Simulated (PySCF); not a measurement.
# C6H11F: runs on many settings, part 2 of 2

PySCF 2.14.0. Atoms count from 0. The steps go on from the part before.

## Step 6: Indirect couplings: B3LYP/6-31++G**

The job: settings as JSON, then the geometry in Å.

```
{"job": {"kind": "j", "xc": "B3LYP", "basis": "6-31++G**", "scf": {"max_cycle": 79}}, "charge": 0, "multiplicity": 1}
C      2.306699    -0.449014     0.002477
C      1.081351     0.220814     0.612723
C     -0.013872     0.460901    -0.419024
C     -1.278145     1.141999     0.145917
C     -2.044217    -0.185140     0.032368
C     -0.874202    -0.775000    -0.759245
F     -0.415858    -1.980120    -0.283312
H      3.069349    -0.601836     0.762045
H      2.727036     0.170050    -0.787895
H      2.041375    -1.415840    -0.416496
H      1.366685     1.184043     1.043795
H      0.687527    -0.405296     1.415052
H      0.412679     0.949063    -1.297921
H     -1.171925     1.533650     1.154865
H     -1.672767     1.923794    -0.498499
H     -2.999235    -0.154637    -0.485915
H     -2.169875    -0.688841     0.987723
H     -1.061366    -0.922270    -1.826981
```

Level: B3LYP/6-31++G** indirect spin-spin coupling, non-relativistic, gas phase.

What it wrote:

```text
final grid: 137944 points
cycle   1  E = -335.0259644857  dE =  7.049e-01  |g| = 5.744e-01  |ddm| = 4.953e+00
cycle   2  E = -334.9787867150  dE =  4.718e-02  |g| = 7.769e-01  |ddm| = 4.898e+00
cycle   3  E = -335.1014568636  dE = -1.227e-01  |g| = 7.651e-02  |ddm| = 3.203e+00
cycle   4  E = -335.1022903799  dE = -8.335e-04  |g| = 3.687e-02  |ddm| = 2.587e-01
cycle   5  E = -335.1025675194  dE = -2.771e-04  |g| = 5.179e-03  |ddm| = 1.226e-01
cycle   6  E = -335.1025723897  dE = -4.870e-06  |g| = 2.212e-03  |ddm| = 3.081e-02
cycle   7  E = -335.1025735868  dE = -1.197e-06  |g| = 2.334e-04  |ddm| = 6.477e-03
cycle   8  E = -335.1025736001  dE = -1.332e-08  |g| = 5.144e-05  |ddm| = 1.186e-03
cycle   9  E = -335.1025736008  dE = -6.579e-10  |g| = 1.634e-05  |ddm| = 2.678e-04
converged SCF energy = -335.1025736008

Indirect spin-spin couplings (Hz)
  i      j    bonds     total        FC       PSO       DSO        SD
  0 C    1 C    1     47.792    47.750    -0.153     0.196         -
  0 C    2 C    2     -0.749    -0.625    -0.163     0.039         -
  0 C    3 C    3      5.247     5.314    -0.009    -0.058         -
  0 C    5 C    3      0.736     0.726     0.000     0.009         -
  0 C    6 F    4      3.424     3.281     0.186     0.100    -0.142
  0 C    7 H    1    140.140   138.439     1.055     0.646         -
  0 C    8 H    1    141.720   140.013     1.027     0.681         -
  0 C    9 H    1    145.925   144.340     0.862     0.722         -
  0 C   10 H    2     -3.491    -3.480     0.158    -0.169         -
  0 C   11 H    2     -3.178    -3.215     0.156    -0.119         -
  0 C   12 H    3      3.558     3.472    -0.030     0.116         -
  0 C   13 H    4     -0.195    -0.136     0.153    -0.212         -
  0 C   14 H    4      0.293     0.368     0.195    -0.270         -
  0 C   17 H    4     -0.157    -0.119     0.100    -0.137         -
  1 C    2 C    1     52.559    52.901    -0.613     0.271         -
  1 C    3 C    2     -0.757    -0.672    -0.114     0.030         -
  1 C    4 C    3      0.098     0.086     0.030    -0.018         -
  1 C    5 C    2     -1.826    -1.806    -0.066     0.046         -
  1 C    6 F    3      7.541     7.789    -0.526     0.155     0.123
  1 C    7 H    2     -2.557    -2.574     0.159    -0.142         -
  1 C    8 H    2     -2.992    -3.023     0.158    -0.127         -
  1 C    9 H    2     -3.663    -3.714     0.134    -0.083         -
  1 C   10 H    1    148.158   146.459     0.757     0.942         -
  1 C   11 H    1    149.867   148.212     0.636     1.018         -
  1 C   12 H    2     -3.038    -3.051     0.033    -0.020         -
  1 C   13 H    3      6.652     6.513    -0.074     0.213         -
  1 C   14 H    3      3.868     3.982     0.201    -0.314         -
  1 C   15 H    4     -0.705    -0.596     0.267    -0.376         -
  1 C   16 H    4      0.240     0.252    -0.026     0.014         -
  1 C   17 H    3      2.048     2.167     0.219    -0.338         -
  2 C    3 C    1     48.547    47.635     0.654     0.258         -
  2 C    4 C    2     -2.365    -2.299    -0.134     0.068         -
  2 C    5 C    1     55.857    55.282     0.258     0.318         -
  2 C    6 F    2     21.006    14.945     3.606     0.039     2.417
  2 C    7 H    3      9.173     9.317     0.204    -0.348         -
  2 C    8 H    3      2.633     2.591    -0.096     0.138         -
  2 C    9 H    3      1.650     1.616    -0.107     0.141         -
  2 C   10 H    2     -2.477    -2.495    -0.031     0.049         -
  2 C   11 H    2     -3.207    -3.235    -0.048     0.075         -
  2 C   12 H    1    151.688   150.084     0.418     1.185         -
  2 C   13 H    2     -3.197    -3.463     0.334    -0.069         -
  2 C   14 H    2     -2.675    -2.847     0.235    -0.064         -
  2 C   15 H    3      6.896     7.094     0.183    -0.381         -
  2 C   16 H    3      0.541     0.672     0.052    -0.183         -
  2 C   17 H    2     -0.212    -0.272     0.082    -0.022         -
  3 C    4 C    1     46.389    45.346     0.817     0.226         -
  3 C    5 C    2     -0.222    -0.201    -0.109     0.088         -
  3 C    6 F    3     10.812    12.628    -1.438    -0.270    -0.108
  3 C    7 H    4      0.738     0.809     0.198    -0.269         -
  3 C    8 H    4     -0.296    -0.242     0.138    -0.191         -
  3 C    9 H    4     -0.371    -0.300     0.174    -0.245         -
  3 C   10 H    3      4.187     4.149    -0.066     0.104         -
  3 C   11 H    3      0.945     0.896    -0.048     0.097         -
  3 C   12 H    2     -2.364    -2.503     0.251    -0.112         -
  3 C   13 H    1    156.203   154.707     0.580     0.917         -
  3 C   14 H    1    152.313   150.727     0.695     0.891         -
  3 C   15 H    2     -2.440    -2.600     0.363    -0.203         -
  3 C   16 H    2     -4.047    -4.259     0.336    -0.125         -
  3 C   17 H    3      2.019     2.082     0.186    -0.250         -
  4 C    5 C    1     52.737    52.391     0.063     0.283         -
  4 C    6 F    2     23.194    20.267     1.279    -0.016     1.663
  4 C   10 H    4     -0.435    -0.373     0.188    -0.250         -
  4 C   11 H    4     -0.322    -0.363    -0.096     0.137         -
  4 C   12 H    3      6.147     6.327     0.203    -0.383         -
  4 C   13 H    2     -3.324    -3.492     0.327    -0.159         -
  4 C   14 H    2     -3.277    -3.459     0.332    -0.150         -
  4 C   15 H    1    150.014   148.495     0.621     0.897         -
  4 C   16 H    1    158.737   157.214     0.557     0.966         -
  4 C   17 H    2     -0.548    -0.554     0.131    -0.124         -
  5 C    6 F    1   -198.024  -230.073    16.568     1.032    14.449
  5 C   10 H    3      7.183     7.273     0.251    -0.340         -
  5 C   11 H    3      2.715     2.641    -0.123     0.197         -
  5 C   12 H    2     -1.887    -2.050     0.102     0.061         -
  5 C   13 H    3      8.013     8.219     0.129    -0.335         -
  5 C   14 H    3      1.813     1.830     0.133    -0.150         -
  5 C   15 H    2     -2.087    -2.152     0.113    -0.048         -
  5 C   16 H    2     -5.250    -5.514     0.249     0.015         -
  5 C   17 H    1    170.988   170.201    -0.498     1.285         -
  6 F    7 H    5     -0.293    -0.085     0.328    -0.524    -0.013
  6 F    8 H    5      0.208     0.378     0.558    -0.615    -0.113
  6 F    9 H    5      1.830     1.867    -1.895     1.720     0.139
  6 F   10 H    4      0.664     1.171     0.885    -1.307    -0.084
  6 F   11 H    4      1.709     1.645    -1.024     1.296    -0.208
  6 F   12 H    3      6.346     6.330     1.267    -1.248    -0.003
  6 F   13 H    4      1.080     2.135     0.277    -1.064    -0.267
  6 F   14 H    4      1.630     3.082     0.173    -1.646     0.022
  6 F   15 H    3      8.874     9.069     1.106    -1.257    -0.044
  6 F   16 H    3     24.154    23.519     0.639     0.510    -0.514
  6 F   17 H    2     49.759    47.322     6.060    -0.669    -2.955
  7 H    8 H    2    -14.133   -13.570     2.064    -2.627         -
  7 H    9 H    2    -14.616   -14.083     1.952    -2.486         -
  7 H   10 H    3      3.175     3.298     0.285    -0.408         -
  7 H   11 H    3      2.964     3.036     0.171    -0.243         -
  7 H   12 H    4     -0.310     0.127     0.982    -1.419         -
  7 H   13 H    5     -0.242    -0.052     0.531    -0.720         -
  7 H   14 H    5     -0.258     0.078     0.835    -1.171         -
  7 H   15 H    6     -0.331     0.017     0.832    -1.180         -
  7 H   16 H    6     -0.157     0.043     0.489    -0.689         -
  7 H   17 H    5     -0.277     0.119     0.884    -1.280         -
  8 H    9 H    2    -13.548   -13.043     1.904    -2.409         -
  8 H   10 H    3      3.405     3.512     0.299    -0.406         -
  8 H   11 H    3     11.553    12.446     1.790    -2.683         -
  8 H   12 H    4      0.309    -0.212    -1.167     1.688         -
  8 H   13 H    5     -0.277    -0.034     0.594    -0.836         -
  8 H   14 H    5     -0.237    -0.056     0.451    -0.633         -
  8 H   15 H    6     -0.212     0.094     0.747    -1.053         -
  8 H   16 H    6     -0.316     0.001     0.768    -1.084         -
  9 H   10 H    3     12.547    13.442     1.809    -2.704         -
  9 H   11 H    3      3.502     3.544     0.094    -0.136         -
  9 H   13 H    5     -0.325    -0.022     0.744    -1.047         -
  9 H   14 H    5     -0.321     0.010     0.804    -1.135         -
  9 H   15 H    6     -0.311     0.006     0.724    -1.041         -
  9 H   16 H    6     -0.182     0.001     0.389    -0.573         -
  9 H   17 H    5      0.161     0.169    -0.103     0.096         -
 10 H   11 H    2    -13.438   -13.137     1.543    -1.843         -
 10 H   12 H    3      2.300     2.395     0.298    -0.392         -
 10 H   14 H    4     -0.435    -0.212     0.432    -0.655         -
 10 H   15 H    5     -0.459    -0.025     1.021    -1.455         -
 10 H   17 H    4     -0.321     0.204     1.242    -1.767         -
 11 H   12 H    3     10.290    11.158     1.706    -2.575         -
 11 H   14 H    4     -0.764    -0.267     1.096    -1.594         -
 11 H   15 H    5     -0.423    -0.024     0.848    -1.247         -
 11 H   16 H    5      0.577     0.135    -1.077     1.518         -
 11 H   17 H    4     -0.947    -0.362     1.152    -1.737         -
 12 H   13 H    3      3.028     3.629     1.283    -1.884         -
 12 H   14 H    3      8.778     8.590    -0.181     0.369         -
 12 H   15 H    4      1.729     2.183     0.938    -1.392         -
 12 H   16 H    4     -2.000    -1.251     1.501    -2.249         -
 12 H   17 H    3      7.427     7.150    -0.308     0.585         -
 13 H   14 H    2    -13.092   -12.645     1.823    -2.270         -
 13 H   15 H    3      3.132     3.768     1.319    -1.955         -
 13 H   16 H    3     11.718    11.545    -0.111     0.283         -
 13 H   17 H    4     -1.534    -0.813     1.512    -2.233         -
 14 H   15 H    3      9.383     9.293     0.040     0.050         -
 14 H   16 H    3      7.182     7.957     1.629    -2.405         -
 14 H   17 H    4      0.286     0.418     0.334    -0.466         -
 15 H   16 H    2    -14.627   -14.197     1.801    -2.232         -
 15 H   17 H    3      7.498     7.360    -0.071     0.210         -
 16 H   17 H    3      4.389     5.178     1.595    -2.384         -
```

Run time: 36 s. Hardware: 1 thread of Arm Neoverse V2, shared host; peak memory 0.92 GiB.

The cap on cycles was not reached: the SCF converged in 9 cycles.

This basis has no tight s functions, so the Fermi-contact terms are rough.

Beyond four bonds or across contacts, the largest of 1 Hz or more: F6–H9 1.8 Hz.

Couplings of 1 Hz or more over one to four bonds, nine at most for each number, with means over like pairs (isotopes 13C, 19F, 1H):

```
   pair  bonds  J (Hz)  Fermi contact (Hz)  dihedral (°)
  C5–F6      1  -198.0              -230.1             –
 C5–H17      1   171.0               170.2             –
 C4–H16      1   158.7               157.2             –
 C3–H13      1   156.2               154.7             –
 C3–H14      1   152.3               150.7             –
 C2–H12      1   151.7               150.1             –
 C4–H15      1   150.0               148.5             –
 C1–H11      1   149.9               148.2             –
 C1–H10      1   148.2               146.5             –
 F6–H17      2    49.8                47.3             –
  C4–F6      2    23.2                20.3             –
  C2–F6      2    21.0                14.9             –
H15–H16      2   -14.6               -14.2             –
  H7–H8      2   -14.1               -13.6             –
H10–H11      2   -13.4               -13.1             –
H13–H14      2   -13.1               -12.6             –
 C5–H16      2    -5.2                -5.5             –
 C3–H16      2    -4.0                -4.3             –
 F6–H16      3    24.2                23.5            14
H13–H16      3    11.7                11.5           -14
  C3–F6      3    10.8                12.6             –
H11–H12      3    10.3                11.2          -171
H14–H15      3     9.4                 9.3           -13
 F6–H15      3     8.9                 9.1          -112
H12–H14      3     8.8                 8.6             9
 C5–H13      3     8.0                 8.2             –
  C1–F6      3     7.5                 7.8           -11
  C0–F6      4     3.4                 3.3             –
H12–H16      4    -2.0                -1.3             –
H12–H15      4     1.7                 2.2             –
 F6–H11      4     1.7                 1.6             –
 F6–H14      4     1.6                 3.1             –
H13–H17      4    -1.5                -0.8             –
 F6–H13      4     1.1                 2.1             –
```

The spin-dipole term was solved for some atoms only; pairs without it lack that part.

## Step 7: Outcome

The summary covers parts 1 to 2.

| quantity | value |
| --- | --- |
| lowest singlet (PBE0/def2-SVPD) | 7.90 eV (157 nm), f = 0.014 |
| lowest triplet | 7.65 eV |
| potential on the surface of density 0.002 e/bohr³, 1st and 99th percentile | -1.09 V and 0.77 V |
| largest coupling of the table (B3LYP/6-31++G**) | ¹J(C,F) C5–F6, -198.0 Hz |
| property runs in this session | 5, of which 2 failed and 1 gave unsound results |

Single values in the summary come from the first sound run of each kind (PBE0/def2-SVPD; B3LYP/6-31++G**), which need not be the best level. The lowest singlet, at 7.90 eV, is HOMO→LUMO 0.95 and is weak. The lowest triplet lies 0.25 eV below the lowest singlet (triplets in Tamm-Dancoff, singlets in full TDDFT). In the run at B3LYP/6-31++G**, the largest coupling of the table is C5–F6, -198.0 Hz, of which the Fermi-contact term gives -230.1 Hz. Couplings across rotatable bonds belong to this one conformer; where others are populated, the observed values are averages. Couplings from bases without tight functions are rough.
